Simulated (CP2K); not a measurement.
# B3LYP/6-31G(d) (spherical functions) run of AlGeH4Cl (SMILES [Cl][AlH][GeH3])

Aim: the vertical singlet–triplet gap of AlGeH4Cl at B3LYP/6-31G* (spherical functions), from 2 runs. 

Program for the calculation: CP2K 2026.2.

2 further runs of the same task are left out: 1 that didn't finish, 1 set aside as unsound or not needed.

### Step 1. The system as given

AlGeH4Cl: 7 atoms, total charge 0, spin state singlet. As SMILES, `[Cl][AlH][GeH3]`. The shape is that of a PBE0-D4/def2-TZVP optimisation.

Bond lengths: Cl1–Al2 2.102 Å, Al2–Ge3 2.467 Å, Al2–H4 1.580 Å, Ge3–H5 1.540 Å, Ge3–H6 1.540 Å, Ge3–H7 1.540 Å. Angles: Cl1–Al2–Ge3 116.8°, Cl1–Al2–H4 116.5°, Ge3–Al2–H4 126.7°, Al2–Ge3–H5 111.0°, Al2–Ge3–H6 111.0°, Al2–Ge3–H7 112.3°, H5–Ge3–H6 107.2°, H5–Ge3–H7 107.6°, H6–Ge3–H7 107.6°.

### Step 2. A single-point energy at B3LYP/6-31G(d) (spherical functions)

molecule.inp

```
&global
 project molecule
 run_type ENERGY
 print_level MEDIUM
&end global
&force_eval
 method QS
 &dft
  basis_set_file_name ./6_31gs.basis
  potential_file_name POTENTIAL
  &qs
   method GAPW
   eps_default 1.0E-10
  &end qs
  &mgrid
   cutoff 280
   rel_cutoff 50
   ngrids 4
  &end mgrid
  &poisson
   periodic NONE
   poisson_solver MULTIPOLE
  &end poisson
  &scf
   scf_guess ATOMIC
   eps_scf 1.0E-06
   max_scf 40
   &ot
    minimizer DIIS
    preconditioner FULL_ALL
   &end ot
   &outer_scf
    eps_scf 1.0E-06
    max_scf 8
   &end outer_scf
  &end scf
  &xc
   &xc_functional
    &hyb_gga_xc_b3lyp
    &end hyb_gga_xc_b3lyp
   &end xc_functional
   &hf
    fraction 0.2
    &screening
     eps_schwarz 1.0E-10
    &end screening
    &memory
     max_memory 1050
    &end memory
   &end hf
  &end xc
  &print
   &moments
    periodic F
    reference COM
    max_moment 1
   &end moments
   &mo_cubes
    nlumo 1
    nhomo -1
    write_cube F
   &end mo_cubes
   &lowdin ON
   &end lowdin
   &hirshfeld OFF
   &end hirshfeld
  &end print
 &end dft
 &subsys
  &cell
   abc 11.5 11.6 9.4
   periodic NONE
  &end cell
  &coord
   UNIT bohr
   Cl    -4.7229925    -2.8859897    -0.2398062
   Al    -0.8038895    -2.4844229     0.2730654
   Ge     0.9469418     1.8137591    -0.1763114
   H      0.7171511    -4.9737592     0.9070685
   H      0.4265112     2.8771080    -2.8344002
   H     -0.2721206     3.6403684     1.7325009
   H      3.8242388     1.8846239     0.2515225
  &end coord
  &topology
   &center_coordinates
   &end center_coordinates
  &end topology
  &kind Cl
   basis_set 6-31Gs
   potential ALL
   lebedev_grid 194
   radial_grid 100
  &end kind
  &kind Al
   basis_set 6-31Gs
   potential ALL
   lebedev_grid 194
   radial_grid 100
  &end kind
  &kind Ge
   basis_set 6-31Gs
   potential ALL
   lebedev_grid 194
   radial_grid 100
  &end kind
  &kind H
   basis_set 6-31Gs
   potential ALL
   lebedev_grid 194
   radial_grid 100
  &end kind
 &end subsys
&end force_eval
```

Command:

```console
$ OMP_NUM_THREADS=1 cp2k.psmp molecule.inp > molecule.out
```

The program printed:

```text
CP2K| version string:                                       CP2K version 2026.2
[...]
 GLOBAL| Method name                                                        CP2K
[...]
 GLOBAL| Run type                                                         ENERGY
[...]
 DFT| Spin restricted Kohn-Sham (RKS) calculation                            RKS
 DFT| Multiplicity                                                             1
[...]
 DFT| Charge                                                                   0
[...]
 FUNCTIONAL| HYB_GGA_XC_B3LYP:
[...]
 QS| Method:                                                                GAPW
[...]
 QS| Density cutoff [a.u.]:                                                140.0
[...]
 QS| Relative density cutoff [a.u.]:                                        25.0
[...]
                             - Atoms:                                          7
[...]
                             - Spherical basis functions:                     76
[...]
 Number of electrons:                                                         66
[...]
     1 OT DIIS     0.15E+00    8.8     0.69206337     -2647.7907088845 -2.65E+03
[...]
     9 OT DIIS     0.15E+00    1.6     0.00000062     -2781.8566534312  2.80E-09
  *** SCF run converged in     9 steps ***
[...]
  Overlap energy of the core charge distribution:               0.00001436144545
  Self energy of the core charge distribution:               -845.36189732143453
  Core Hamiltonian energy:                                  -2100.28530733326988
  Hartree energy:                                             199.32645344578330
  Exchange-correlation energy:                                -19.17658414642213
  Hartree-Fock Exchange energy:                               -24.89864361816731
[...]
                     Mulliken Population Analysis
 #  Atom  Element  Kind  Atomic population                           Net charge
       1     Cl       1         17.255380                             -0.255380
       2     Al       2         12.579283                              0.420717
       3     Ge       3         32.213876                             -0.213876
       4     H        4          1.070601                             -0.070601
       5     H        4          0.958408                              0.041592
       6     H        4          0.957664                              0.042336
       7     H        4          0.964787                              0.035213
 # Total charge                             66.000000                 -0.000000
[...]
  Dipole moment [Debye]
    X=  0.1440178E+01 Y=  0.1506548E+00 Z=  0.1827604E+00  Total=      1.4595241
[...]
 HOMO - LUMO gap [eV] :    5.451695
 ENERGY| Total FORCE_EVAL ( QS ) energy [hartree]          -2781.856653431224458
[...]
```

Wall time 88 s (1 thread of Arm Neoverse V2, shared host); peak memory 0.69 GiB.

### Step 3. The triplet at the same level

gas.inp

```
&GLOBAL
  PROJECT gas
  RUN_TYPE ENERGY
  PRINT_LEVEL MEDIUM
&END GLOBAL

&FORCE_EVAL
  METHOD QS
  &DFT
    BASIS_SET_FILE_NAME ./6_31gs.basis
    POTENTIAL_FILE_NAME POTENTIAL
    CHARGE 0
    MULTIPLICITY 3
    UNRESTRICTED_KOHN_SHAM T
    ! Quickstep
    &QS
      METHOD GAPW
      EPS_DEFAULT 1.0E-10
    &END QS
    &MGRID
      CUTOFF 280
      REL_CUTOFF 50
      NGRIDS 4
    &END MGRID
    ! isolated system
    &POISSON
      PERIODIC NONE
      POISSON_SOLVER MULTIPOLE
    &END POISSON
    &SCF
      SCF_GUESS ATOMIC
      EPS_SCF 1.0E-06
      MAX_SCF 150
      ADDED_MOS 5
      &DIAGONALIZATION
        ALGORITHM STANDARD
      &END DIAGONALIZATION
      &MIXING
        METHOD DIRECT_P_MIXING
        ALPHA 0.4
      &END MIXING
    &END SCF
    ! functional
    &XC
      &XC_FUNCTIONAL
        &HYB_GGA_XC_B3LYP
        &END HYB_GGA_XC_B3LYP
      &END XC_FUNCTIONAL
      &HF
        FRACTION 0.2
        &SCREENING
          EPS_SCHWARZ 1.0E-10
          SCREEN_ON_INITIAL_P F
        &END SCREENING
        &INTERACTION_POTENTIAL
          POTENTIAL_TYPE COULOMB
        &END INTERACTION_POTENTIAL
        &MEMORY
          MAX_MEMORY 1050
        &END MEMORY
      &END HF
    &END XC
    &PRINT
      &MOMENTS
        PERIODIC F
        REFERENCE COM
        MAX_MOMENT 1
      &END MOMENTS
      &MO ON
        ENERGIES T
        OCCUPATION_NUMBERS T
        NDIGITS 6
        &EACH
          QS_SCF 0
        &END EACH
        ADD_LAST NUMERIC
      &END MO
      &LOWDIN ON
      &END LOWDIN
      &HIRSHFELD OFF
      &END HIRSHFELD
    &END PRINT
  &END DFT
  &SUBSYS
    ! box in angstrom
    &CELL
      ABC [angstrom] 11.5 11.6 9.4
      PERIODIC NONE
    &END CELL
    &COORD
      Cl    -2.499300    -1.527200    -0.126900
      Al    -0.425400    -1.314700     0.144500
      Ge     0.501100     0.959800    -0.093300
      H      0.379500    -2.632000     0.480000
      H      0.225700     1.522500    -1.499900
      H     -0.144000     1.926400     0.916800
      H      2.023700     0.997300     0.133100
    &END COORD
    &TOPOLOGY
      &CENTER_COORDINATES
      &END CENTER_COORDINATES
    &END TOPOLOGY
    &KIND Cl
      BASIS_SET 6-31Gs
      POTENTIAL ALL
      LEBEDEV_GRID 194
      RADIAL_GRID 100
    &END KIND
    &KIND Al
      BASIS_SET 6-31Gs
      POTENTIAL ALL
      LEBEDEV_GRID 194
      RADIAL_GRID 100
    &END KIND
    &KIND Ge
      BASIS_SET 6-31Gs
      POTENTIAL ALL
      LEBEDEV_GRID 194
      RADIAL_GRID 100
    &END KIND
    &KIND H
      BASIS_SET 6-31Gs
      POTENTIAL ALL
      LEBEDEV_GRID 194
      RADIAL_GRID 100
    &END KIND
  &END SUBSYS
&END FORCE_EVAL
```

Command:

```console
$ OMP_NUM_THREADS=1 cp2k.psmp -i gas.inp -o gas.out
```

The program printed (excerpt; [...] marks lines left out):

```text
CP2K| version string:                                       CP2K version 2026.2
[...]
 GLOBAL| Method name                                                        CP2K
[...]
 GLOBAL| Run type                                                         ENERGY
[...]
 DFT| Spin unrestricted (spin-polarized) Kohn-Sham calculation               UKS
 DFT| Multiplicity                                                             3
[...]
 DFT| Charge                                                                   0
[...]
 FUNCTIONAL| HYB_GGA_XC_B3LYP:
[...]
 QS| Method:                                                                GAPW
[...]
 QS| Density cutoff [a.u.]:                                                140.0
[...]
 QS| Relative density cutoff [a.u.]:                                        25.0
[...]
                             - Atoms:                                          7
[...]
                             - Spherical basis functions:                     76
[...]
 Number of electrons:                                                         34
[...]
     1 P_Mix/Diag. 0.40E+00   10.0     0.27243269     -2782.0860102883 -2.78E+03
[...]
    18 DIIS/Diag.  0.60E-06    2.8     0.00000044     -2781.7065153540 -1.96E-11
  *** SCF run converged in    18 steps ***
[...]
  Overlap energy of the core charge distribution:               0.00001436144554
  Self energy of the core charge distribution:               -845.36189732143453
  Core Hamiltonian energy:                                  -2100.29102168798090
  Hartree energy:                                             199.36486400074000
  Exchange-correlation energy:                                -19.12342933687534
  Hartree-Fock Exchange energy:                               -24.88255778154279
[...]
  Ideal and single determinant S**2 :                    2.000000       2.002821
[...]
                     Mulliken Population Analysis
 #  Atom  Element  Kind  Atomic population (alpha,beta) Net charge  Spin moment
       1     Cl       1         8.674887     8.518092    -0.192979     0.156795
       2     Al       2         7.013138     5.971838     0.015024     1.041301
[...]
  Dipole moment [Debye]
    X=  0.2197575E+01 Y=  0.2358607E+01 Z= -0.8912795E-01  Total=      3.2249507
 ENERGY| Total FORCE_EVAL ( QS ) energy [hartree]          -2781.706515353980194
[...]
```

Run time: 60 s. Hardware: 1 thread of Arm Neoverse V2, shared host; peak memory 0.85 GiB.

### Step 4. Outcome

Level: B3LYP/6-31G* (spherical functions).

| quantity | value |
| --- | --- |
| singlet: total energy | -2781.85665 Eh |
| singlet: dipole moment | 1.46 D |
| singlet: HOMO energy | -7.52 eV |
| singlet: LUMO energy | -2.07 eV |
| singlet: HOMO–LUMO gap | 5.45 eV |
| triplet: total energy | -2781.70652 Eh |
| triplet: dipole moment | 3.22 D |
| triplet: HOMO energy (highest over α and β) | -3.62 eV |
| triplet: ⟨S²⟩ | 2.003 |
| vertical energy of the triplet above the singlet | 4.085 eV |

In words: At this shape the triplet lies 4.09 eV (394 kJ/mol) above the singlet.
